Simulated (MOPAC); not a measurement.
# CH6SSi (Si(SMe)H3), step by step

We compute a structure relaxation (singlet CH6SSi, PM6), then a single-point energy (triplet C, PM6), then a single-point energy (doublet H, PM6), then a single-point energy (triplet S, PM6), then the energy (triplet Si, PM6) of CH6SSi and its partners. 

The calculation is run with MOPAC 23.2.5.

4 further runs of the same task are left out: 1 that didn't finish, 3 set aside as unsound or not needed.

### 1 The system as given

CH6SSi has 9 atoms, charge 0, and is taken as a singlet. SMILES: `[H][Si]([H])([H])SC`. The coordinates come from a GFN2-xTB relaxation. The run starts from this shape.

Bond lengths: Si1–S2 2.141 Å, S2–C3 1.821 Å, C3–H4 1.086 Å, C3–H5 1.085 Å, C3–H6 1.086 Å, Si1–H7 1.460 Å, Si1–H8 1.449 Å, Si1–H9 1.460 Å. Some angles: Si1–S2–C3 100.3°, S2–Si1–H7 108.3°, S2–Si1–H8 103.5°, S2–Si1–H9 107.6°, S2–C3–H4 109.6°, S2–C3–H5 106.8°, S2–C3–H6 109.9°, H7–Si1–H8 113.4°, H7–Si1–H9 109.9°, H8–Si1–H9 113.6°.

### 2 A geometry optimisation at PM6 (run 1)

run.mop reads:

```
PM6 GNORM=0.1 CYCLES=200 DISP AUX(PRECISION=6) THREADS=1
CH6SSi optimise

Si    -0.367610 1     0.847030 1    -1.211930 1
S     -0.424760 1     0.796280 1     0.927960 1
C      0.355170 1    -0.820020 1     1.235220 1
H     -0.246300 1    -1.606270 1     0.789020 1
H      0.395280 1    -0.950100 1     2.311360 1
H      1.359700 1    -0.829060 1     0.823290 1
H      1.030150 1     0.837800 1    -1.633380 1
H     -1.060400 1     2.076470 1    -1.540820 1
H     -1.041220 1    -0.352130 1    -1.700720 1
```

On the command line:

```bash
$ mopac run.mop
```

run.out:

```text
MOPAC v23.2.5
PM6 CALCULATION RESULTS
[...]
 *  GNORM      - EXIT WHEN GRADIENT NORM DROPS BELOW 0.100
[...]
           Empirical Formula: C H6 Si S  =     9 atoms
      MOLECULAR POINT GROUP   :   Cs
[...]
 CYCLE:     1 TIME:   0.004 TIME LEFT:  2.00D  GRAD.:    27.941 HEAT: -6.206233
[...]
 CYCLE:    38 TIME:   0.004 TIME LEFT:  2.00D  GRAD.:     0.053 HEAT: -7.972308
[...]
     SCF FIELD WAS ACHIEVED
[...]
                              SUM =         -7.97231 KCAL/MOL = FINAL HEAT OF FORMATION
          TOTAL ENERGY            =       -451.74657 EV
          ELECTRONIC ENERGY       =      -1325.43868 EV
          CORE-CORE REPULSION     =        873.69211 EV
          COSMO AREA              =        121.25 SQUARE ANGSTROMS
          COSMO VOLUME            =        112.01 CUBIC ANGSTROMS
          GRADIENT NORM           =          0.05315          =       0.01772 PER ATOM
          IONIZATION POTENTIAL    =          8.972198 EV
          HOMO LUMO ENERGIES (EV) =         -8.972 -0.411
          NO. OF FILLED LEVELS    =         10
          MOLECULAR WEIGHT        =         78.2039         POINT GROUP:  Cs
[...]
                             CARTESIAN COORDINATES
   1   Si       -0.385984261     0.889518077    -1.260911612
   2    S       -0.416627212     0.734473198     0.894685334
   3    C        0.373935060    -0.839582837     1.333768139
   4    H       -0.191510156    -1.699074834     0.958359647
   5    H        0.392836939    -0.896833893     2.431681834
   6    H        1.406389871    -0.897425384     0.973643758
   7    H        0.995398823     0.894257217    -1.788053579
   8    H       -1.051892392     2.186524698    -1.521740667
   9    H       -1.127666448    -0.218904423    -1.899108130
           Empirical Formula: C H6 Si S  =     9 atoms
      MOLECULAR POINT GROUP   :   Cs
[...]
              NET ATOMIC CHARGES AND DIPOLE CONTRIBUTIONS
  ATOM NO.   TYPE          CHARGE      No. of ELECS.   s-Pop       p-Pop       d-Pop
    1         Si           0.331209        3.6688     1.21253     1.86672     0.58954
    2          S          -0.349824        6.3498     1.91396     4.32962     0.10624
    3          C          -0.457403        4.4574     1.09839     3.35901
    4          H           0.169193        0.8308     0.83081
    5          H           0.179870        0.8201     0.82013
    6          H           0.168644        0.8314     0.83136
    7          H          -0.018122        1.0181     1.01812
    8          H          -0.005436        1.0054     1.00544
    9          H          -0.018129        1.0181     1.01813
 DIPOLE           X         Y         Z       TOTAL
 POINT-CHG.     0.626    -0.973    -2.410     2.674
 HYBRID         0.186    -0.484     1.268     1.370
 SUM            0.812    -1.457    -1.143     2.022
[...]
 * JOB ENDED NORMALLY *
[...]
```

Wall time 0.18 s (1 thread of Arm Neoverse N1, shared host).

Steps, from the record of the run:

```
step  energy from the first frame kept (eV)  largest force (eV/Å)
   0                                 0.0000                0.5383
   2                                -0.0142                1.1459
   4                                -0.0414                0.5949
   6                                -0.0526                0.1689
   8                                -0.0591                0.1119
  10                                -0.0655                0.1494
  12                                -0.0729                0.0911
  14                                -0.0762                0.0365
  16                                -0.0763                0.0080
  18                                -0.0763                0.0056
  20                                -0.0764                0.0026
  22                                -0.0764                0.0033
  24                                -0.0764                0.0072
  26                                -0.0764                0.0118
  28                                -0.0765                0.0108
  30                                -0.0765                0.0252
  32                                -0.0766                0.0050
  34                                -0.0766                0.0024
  36                                -0.0766                0.0038
  37                                -0.0766                0.0011
```

After the run. Bond lengths: Si1–S2 2.161 Å, S2–C3 1.815 Å, C3–H4 1.095 Å, C3–H5 1.100 Å, C3–H6 1.095 Å, Si1–H7 1.479 Å, Si1–H8 1.481 Å, Si1–H9 1.479 Å. Some angles: Si1–S2–C3 107.3°, S2–Si1–H7 111.7°, S2–Si1–H8 103.4°, S2–Si1–H9 111.7°, S2–C3–H4 111.9°, S2–C3–H5 107.1°, S2–C3–H6 112.1°, H7–Si1–H8 110.8°, H7–Si1–H9 108.5°, H8–Si1–H9 110.8°.

### 3 The C atom: a single-point energy at PM6 (run 2)

job.mop reads:

```
DISP TRIPLET 1SCF UHF PM6 AUX(PRECISION=9) THREADS=1
C

C      0.000000 1     0.000000 1     0.000000 1
```

Run the same way, it converges to -4.23358 Eh (log not shown).

### 4 The H atom: the energy at PM6 (run 3)

calc.mop reads:

```
PM6 DISP UHF DOUBLET 1SCF AUX(PRECISION=6) T=10M THREADS=1
H charge 0

H 0.000000 1 0.000000 1 0.000000 1
```

Run the same way, it converges to -0.41332 Eh (log not shown).

### 5 The S atom: the energy at PM6 (run 4)

job.mop reads:

```
PM6 UHF DISP 1SCF TRIPLET THREADS=1 AUX(PRECISION=6)
S charge 0

S 0.000000 1 0.000000 1 0.000000 1
```

Run the same way, it converges to -6.31145 Eh (log not shown).

### 6 The Si atom: a single-point energy at PM6 (run 5)

run.mop reads:

```
PM6 UHF DISP TRIPLET 1SCF THREADS=1 AUX(PRECISION=6)
Si(SMe)H3, PM6

Si     0.000000 +1     0.000000 +1     0.000000 +1
```

On the command line:

```bash
$ mopac run.mop
```

run.out:

```text
MOPAC v23.2.5
PM6 CALCULATION RESULTS
[...]
           Empirical Formula: Si  =     1 atoms
      MOLECULAR POINT GROUP   :   R3
[...]
     SCF FIELD WAS ACHIEVED
[...]
                              SUM =        108.37780 KCAL/MOL = FINAL HEAT OF FORMATION
          TOTAL ENERGY            =        -68.42880 EV
          ELECTRONIC ENERGY       =        -68.42880 EV
          CORE-CORE REPULSION     =          0.00000 EV
          COSMO AREA              =         76.05 SQUARE ANGSTROMS
          COSMO VOLUME            =         62.36 CUBIC ANGSTROMS
          IONIZATION POTENTIAL    =          7.172827 EV
          ALPHA SOMO LUMO (EV)    =         -7.173 -2.609
          BETA  SOMO LUMO (EV)    =        -11.982 -2.195
          NO. OF ALPHA ELECTRONS  =          3
          NO. OF BETA  ELECTRONS  =          1
          MOLECULAR WEIGHT        =         28.0855         POINT GROUP:  R3
[...]
                             CARTESIAN COORDINATES
   1   Si        0.000000000     0.000000000     0.000000000
           Empirical Formula: Si  =     1 atoms
      MOLECULAR POINT GROUP   :   R3
          ALPHA EIGENVALUES
 -14.83272  -7.17283  -7.17283  -2.60925   2.20739   2.20935   2.20935   2.21695
   2.21695
[...]
              NET ATOMIC CHARGES AND DIPOLE CONTRIBUTIONS
  ATOM NO.   TYPE          CHARGE      No. of ELECS.   s-Pop       p-Pop       d-Pop
    1         Si          -0.000000        4.0000     1.99996     2.00000     0.00004
 DIPOLE           X         Y         Z       TOTAL
 POINT-CHG.     0.000     0.000     0.000     0.000
 HYBRID         0.000    -0.000     0.000     0.000
 SUM            0.000    -0.000     0.000     0.000
[...]
                    (S**2)  =    2.000060
[...]
 * JOB ENDED NORMALLY *
[...]
```

It took 0.04 s on 1 thread of Arm Neoverse N1, shared host.

### 7 What came out

| quantity | value |
| --- | --- |
| run 1, PM6: total energy at the end | -16.60138 Eh |
| run 1, PM6: dipole moment | 2.02 D |
| run 1, PM6: HOMO energy | -8.97 eV |
| run 1, PM6: LUMO energy | -0.41 eV |
| run 1, PM6: HOMO–LUMO gap | 8.56 eV |
| run 1, PM6: heat of formation | -8.0 kcal/mol |
| C atom: total energy | -4.23358 Eh |
| C atom: dipole moment | 0.00 D |
| C atom: HOMO energy (over α and β) | -8.76 eV |
| C atom: LUMO energy (over α and β) | 0.08 eV |
| C atom: heat of formation | 170.9 kcal/mol |
| C atom: ⟨S²⟩ | 2.000 |
| H atom: total energy | -0.41332 Eh |
| H atom: HOMO energy (over α and β) | -11.25 eV |
| H atom: heat of formation | 52.1 kcal/mol |
| H atom: ⟨S²⟩ | 0.750 |
| S atom: total energy | -6.31145 Eh |
| S atom: dipole moment | 0.00 D |
| S atom: HOMO energy (over α and β) | -9.54 eV |
| S atom: LUMO energy (over α and β) | -2.67 eV |
| S atom: heat of formation | 66.4 kcal/mol |
| S atom: ⟨S²⟩ | 2.000 |
| Si atom: total energy | -2.51471 Eh |
| Si atom: dipole moment | 0.00 D |
| Si atom: HOMO energy (over α and β) | -7.17 eV |
| Si atom: LUMO energy (over α and β) | -2.61 eV |

What this shows: The optimisation (run 1, PM6) took 37 steps and changed the energy by -0.077 eV.
